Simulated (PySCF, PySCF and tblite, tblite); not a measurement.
# C₆H₁₀O₂: conformers and averaged spectra, part 4 of 4

PySCF and tblite. Atoms count from 0. The steps go on from the part before.

### 23 Couplings, conformer 4: B3LYP/pcSseg-1+pcJ-1

The job: settings as JSON, then the geometry in Å.

```
{"job": {"xc": "B3LYP", "basis": {"default": "pcSseg-1", "H": "pcJ-1"}, "nuclei": ["H", "F", "P", "Si", "B"], "kind": "j"}, "charge": 0, "multiplicity": 1}
C     -2.037190     0.077195     1.120355
C     -1.653576    -0.496030    -0.020159
C     -0.442246    -0.142599    -0.837581
C      0.674632    -1.180472    -0.647640
O      1.271318    -1.040180     0.615159
C      1.784398     0.237738     0.795362
O      0.812626     1.229172     0.723568
C      0.160835     1.226264    -0.524743
H     -2.932847    -0.263567     1.645663
H     -1.459979     0.884774     1.577398
H     -2.245242    -1.331219    -0.416157
H     -0.729123    -0.154174    -1.904078
H      1.436430    -1.050510    -1.445204
H      0.287203    -2.207271    -0.712802
H      2.223069     0.279726     1.800857
H      2.572389     0.435149     0.029760
H      0.881815     1.496816    -1.324176
H     -0.613272     2.005505    -0.487240
```

Log:

```text
coarse grid: 14888 points
cycle   1  E = -384.8214098193  dE =  1.120e+00  |g| = 8.339e-01  |ddm| = 3.368e+00
cycle   2  E = -384.6621788715  dE =  1.592e-01  |g| = 1.254e+00  |ddm| = 1.805e+00
cycle   3  E = -384.9481948970  dE = -2.860e-01  |g| = 1.083e-01  |ddm| = 1.250e+00
cycle   4  E = -384.9501341356  dE = -1.939e-03  |g| = 4.562e-02  |ddm| = 1.219e-01
cycle   5  E = -384.9506043297  dE = -4.702e-04  |g| = 1.672e-02  |ddm| = 5.216e-02
cycle   6  E = -384.9506600772  dE = -5.575e-05  |g| = 6.897e-03  |ddm| = 1.621e-02
cycle   7  E = -384.9506720705  dE = -1.199e-05  |g| = 5.801e-04  |ddm| = 5.413e-03
cycle   8  E = -384.9506721423  dE = -7.177e-08  |g| = 1.956e-04  |ddm| = 7.179e-04
final grid: 143384 points
cycle   9  E = -385.0376853285  dE = -6.857e-05  |g| = 6.949e-03  |ddm| = 3.602e-02
cycle  10  E = -385.0376769557  dE =  8.373e-06  |g| = 9.558e-03  |ddm| = 1.140e-02
cycle  11  E = -385.0376957534  dE = -1.880e-05  |g| = 1.101e-03  |ddm| = 6.829e-03
cycle  12  E = -385.0376959879  dE = -2.345e-07  |g| = 3.631e-04  |ddm| = 1.216e-03
cycle  13  E = -385.0376960161  dE = -2.822e-08  |g| = 1.309e-04  |ddm| = 3.833e-04
cycle  14  E = -385.0376960200  dE = -3.838e-09  |g| = 4.403e-05  |ddm| = 1.307e-04
cycle  15  E = -385.0376960204  dE = -4.227e-10  |g| = 4.945e-06  |ddm| = 3.908e-05
converged SCF energy = -385.0376960204

Indirect spin-spin couplings (Hz)
  i      j    bonds     total        FC       PSO       DSO        SD
  8 H    9 H    2      1.869     1.956     3.045    -3.133         -
  8 H   10 H    3     12.198    12.642    -0.028    -0.416         -
  8 H   11 H    4     -1.752    -1.486     1.252    -1.518         -
  8 H   16 H    5     -0.424    -0.158     1.283    -1.549         -
  9 H   10 H    3     18.295    19.158     2.100    -2.963         -
  9 H   11 H    4     -2.258    -1.995     1.163    -1.427         -
  9 H   12 H    5     -0.407    -0.175     1.065    -1.297         -
  9 H   15 H    7     -0.241    -0.047     0.952    -1.146         -
  9 H   16 H    5     -0.254    -0.045     1.008    -1.218         -
  9 H   17 H    5      0.222    -0.060    -1.659     1.942         -
 10 H   11 H    3      6.479     6.418    -0.136     0.197         -
 10 H   12 H    4     -0.322    -0.160     1.025    -1.187         -
 10 H   14 H    6     -0.253    -0.019     1.069    -1.303         -
 10 H   15 H    6     -0.186     0.038     1.168    -1.392         -
 10 H   16 H    4      1.445     1.652     1.372    -1.579         -
 10 H   17 H    4     -0.522    -0.316     1.019    -1.225         -
 11 H   12 H    3      3.851     3.722    -0.407     0.536         -
 11 H   13 H    3      1.385     1.414     0.339    -0.368         -
 11 H   14 H    5      0.610     0.947     1.647    -1.984         -
 11 H   16 H    3      3.767     3.638    -0.438     0.567         -
 11 H   17 H    3      1.111     1.159     0.310    -0.358         -
 12 H   13 H    2    -12.522   -12.450     1.601    -1.673         -
 12 H   14 H    4     -0.915    -0.585     1.480    -1.810         -
 12 H   15 H    4      0.318     0.039    -1.700     1.979         -
 12 H   17 H    4     -0.471    -0.230     1.307    -1.548         -
 13 H   14 H    4      0.359     0.661     1.745    -2.048         -
 13 H   15 H    4     -0.798    -0.496     1.428    -1.731         -
 13 H   16 H    4     -0.502    -0.261     1.310    -1.551         -
 13 H   17 H    4      2.609     2.868     1.593    -1.852         -
 14 H   15 H    2     -7.878    -7.783     1.666    -1.761         -
 14 H   16 H    4     -0.953    -0.626     1.492    -1.818         -
 14 H   17 H    4      0.377     0.671     1.742    -2.036         -
 15 H   16 H    4      0.355     0.089    -1.631     1.897         -
 15 H   17 H    4     -0.819    -0.523     1.438    -1.734         -
 16 H   17 H    2    -12.752   -12.682     1.564    -1.634         -
```

Run time: 49 s. Hardware: 1 thread of Arm Neoverse V2, shared host; peak memory 1.1 GiB.

This run: HOMO -6.97 eV, LUMO 0.13 eV; dipole 1.96 D.

### 24 Averages: properties at PBE0/pcSseg-1

The job: settings as JSON, then the geometry in Å.

```
{"job": {"study": "conf", "smiles": "C=CC1COCOC1", "search": {"seed": 5562, "n_embed": 90, "ff_keep": 18, "window": 4.0, "nmax": 5, "temps": [150, 200, 250, 298.15, 400], "t_ref": 298.15, "order": 0.0005, "geom": true}, "level": {"nmr": {"xc": "PBE0", "basis": "pcSseg-1"}, "sp": {"xc": "PBE0", "basis": "def2-TZVP"}, "j": {"xc": "B3LYP", "basis": {"default": "pcSseg-1", "H": "pcJ-1"}, "nuclei": ["H", "F", "P", "Si", "B"], "top": 4}}, "kind": "conf"}, "charge": 0, "multiplicity": 1}
C     -2.736370     0.306111     0.926807
C     -1.726520     0.141627     0.071323
C     -0.283071     0.060203     0.447379
C      0.540693     1.174676    -0.206232
O      1.909921     1.010071     0.057887
C      2.366005    -0.233930    -0.359058
O      1.722985    -1.285884     0.280660
C      0.340970    -1.276144     0.031797
H     -3.773238     0.357866     0.584234
H     -2.561177     0.395741     2.004034
H     -1.948817     0.056406    -1.001692
H     -0.172509     0.157329     1.540252
H      0.245719     2.161088     0.179370
H      0.358614     1.171269    -1.302905
H      2.233971    -0.330186    -1.462666
H      3.431747    -0.296053    -0.104171
H     -0.102248    -2.110078     0.594605
H      0.144568    -1.453795    -1.047826
```

Log:

```text
conformer  sym    E(xTB)   E(DFT)   G(298.15 K)  weight  dipole/D
    1     Cs      0.000    0.000    0.000   0.6076    1.679
    2     C1      0.836    0.813    0.519   0.2531    1.603
    3     Cs      0.563    0.988    0.957   0.1208    1.794
    4     C1      1.563    2.227    2.077   0.0183    1.891
    5     C1      4.090    5.393    4.617   0.0003    0.747

mean shielding (ppm) by class
class atoms           150 K      200 K      250 K   298.15 K      400 K
  0 C  0             58.085      58.68      59.17     59.523     59.989
  1 C  1             40.311     40.014     39.753     39.553     39.258
  2 C  2            140.621    140.996    141.319    141.572    141.958
  3 C  3,7          112.336    112.368    112.401    112.434    112.512
  4 O  4,6          262.508    262.659    262.808    262.943    263.219
  5 C  5             89.998     89.904     89.824     89.763     89.674
  6 H  8             25.901     25.903     25.904     25.903     25.898
  7 H  9             25.766     25.813      25.85     25.874       25.9
  8 H  10            25.719     25.637     25.566     25.512     25.433
  9 H  11            28.928     28.969     29.008      29.04     29.093
 10 H  12,16         27.406     27.397     27.391     27.387     27.385
 11 H  13,17         28.135      28.11     28.085     28.063     28.026
 12 H  14            26.936     26.912     26.888     26.868     26.834
 13 H  15            26.376     26.388     26.399      26.41     26.428
```

The search (ETKDG and KDG, MMFF94s, GFN2-xTB) embedded 90 structures, kept 10 distinct ones after the force field and 10 after xTB; 5 were carried on (window 4.0 kcal/mol at the search's own energies). Energies: PBE0/def2-TZVP with D3(BJ).

The conformers at 298 K:

```tsv
no.	group	mirror pair	ΔE xTB	ΔE DFT	ΔG	weight (%)	μ (D)	C0–C1–C2–C3 (°)	A, B, C (GHz)
1	Cs	no	0.00	0.00	0.00	60.8	1.68	-120	4.57, 1.39, 1.16
2	C1	yes	0.84	0.81	0.52	25.3	1.60	0	4.33, 1.51, 1.21
3	Cs	no	0.56	0.99	0.96	12.1	1.79	-121	3.77, 1.61, 1.39
4	C1	yes	1.56	2.23	2.08	1.8	1.89	104	3.10, 1.96, 1.71
5	C1	yes	4.09	5.39	4.62	0.0	0.75	-128	4.52, 1.44, 1.24
```

Energies in kcal/mol. ΔG holds xTB vibrations and rotation, symmetry numbers and mirror pairs.

Weights (%) by temperature:

```tsv
no.	150 K	200 K	250 K	298 K	400 K
1	87.8	77.1	67.8	60.8	50.2
2	8.6	15.6	21.2	25.3	30.7
3	3.6	7.0	10.0	12.1	14.8
4	0.1	0.3	1.0	1.8	4.0
5	0.0	0.0	0.0	0.0	0.2
```

Other ways of weighting, at the same temperature:

```tsv
scheme	1	2	3	4	5	mean μ (D)
DFT free energy	61	25	12	2	0	1.68
DFT energy, symmetry counted	57	29	11	3	0	1.68
DFT energy alone	68	17	13	2	0	1.68
xTB energy, symmetry counted	50	24	19	7	0	1.70
xTB free energy	53	21	21	5	0	1.70
lowest conformer only	100	0	0	0	0	1.68
equal weights	20	20	20	20	20	1.54
conformers found from three starts alone	71	29	0	0	0	1.66
```

Shifts against references run at the same level (13C TMS 184.4, 1H TMS 31.27, 17O H2O 334.6 ppm of shielding), by class of atoms, at 298 K:

```tsv
atoms	environment	no. 1	no. 2	no. 3	average
C1	alkene CH	143.8	144.8	150.2	144.9
C0	terminal =CH2 carbon	127.0	121.4	121.1	124.9
C5	sp3 carbon bearing two oxygens	94.3	94.9	95.7	94.6
C3, C7	sp3 CH2 bonded to O	72.1	71.3	73.0	72.0
C2	allylic sp3 CH	44.2	38.7	45.0	42.8
H10	hydrogen on an alkene CH	5.46	5.81	7.06	5.75
H9	hydrogen on a terminal =CH2 carbon	5.56	5.00	5.26	5.39
H8	hydrogen on a terminal =CH2 carbon	5.37	5.31	5.39	5.36
H15	hydrogen on an sp3 carbon bearing two oxygens	4.90	4.95	4.48	4.86
H14	hydrogen on an sp3 carbon bearing two oxygens	4.31	4.29	5.00	4.40
H12, H16	hydrogen on an sp3 CH2 bonded to O	3.85	4.08	3.66	3.88
H13, H17	hydrogen on an sp3 CH2 bonded to O	3.11	3.09	3.81	3.20
H11	hydrogen on an allylic sp3 CH	2.38	2.36	1.30	2.23
O4, O6	ether oxygen	72.2	72.8	67.0	71.6
```

Couplings (Hz, B3LYP/pcSseg-1+pcJ-1; one pair named for each class), from conformers that hold 100 % of the weight:

```tsv
pair	bonds	no. 1	no. 2	no. 3	average
H12–H13	2	-12.7	-12.5	-12.4	-12.6
H14–H15	2	-7.9	-7.9	-7.8	-7.9
H8–H9	2	2.1	1.0	2.3	1.9
H9–H10	3	17.7	19.0	18.2	18.1
H8–H10	3	11.4	12.6	11.5	11.7
H11–H13	3	11.3	11.2	1.5	9.9
H10–H11	3	11.2	4.5	11.5	9.4
H11–H12	3	5.3	4.6	3.0	4.8
H12–H16	4	2.1	2.3	0.0	1.9
H9–H11	4	-0.4	-3.3	-0.3	-1.1
H8–H11	4	-0.3	-3.1	-0.5	-1.1
H13–H15	4	-0.9	-0.9	-0.8	-0.9
H12–H14	4	-0.8	-0.8	-0.9	-0.8
H12–H17	4	-0.7	-0.7	-0.5	-0.7
```

Effective distances for nuclear Overhauser effects, ⟨r⁻⁶⟩^(−1/6) over all pairs of two classes (Å): H14···H15 1.81; H8···H9 1.86; H12···H13 2.00; H8···H10 2.43; H11···H12 2.45; H13···H14 2.46; H9···H11 2.56; H10···H13 2.73.

### 25 Outcome

What follows sums up all 4 parts.

```
                           quantity                                                value
                         conformers  5; the first in weight is no. 1 (Cs), 61 % at 298 K
            root-mean-square dipole                                               1.68 D
averaged 13C shifts (PBE0/pcSseg-1)                   144.9, 124.9, 94.6, 72.0, 42.8 ppm
 averaged 1H shifts (PBE0/pcSseg-1)   5.75, 5.39, 5.36, 4.86, 4.40, 3.88, 3.20, 2.23 ppm
```

**Reading.** At 298 K conformer 1 holds 61 % of the ensemble (88 % at 150 K, 50 % at 400 K). Among conformers over 5 %, H10 differs by 1.60 ppm, while the average moves by 0.29 ppm from 150 to 400 K. Among vicinal couplings, H11–H13 differs most between the conformers listed (11.3 for no. 1, 11.2 for no. 2, 1.5 for no. 3; average 9.9 Hz).
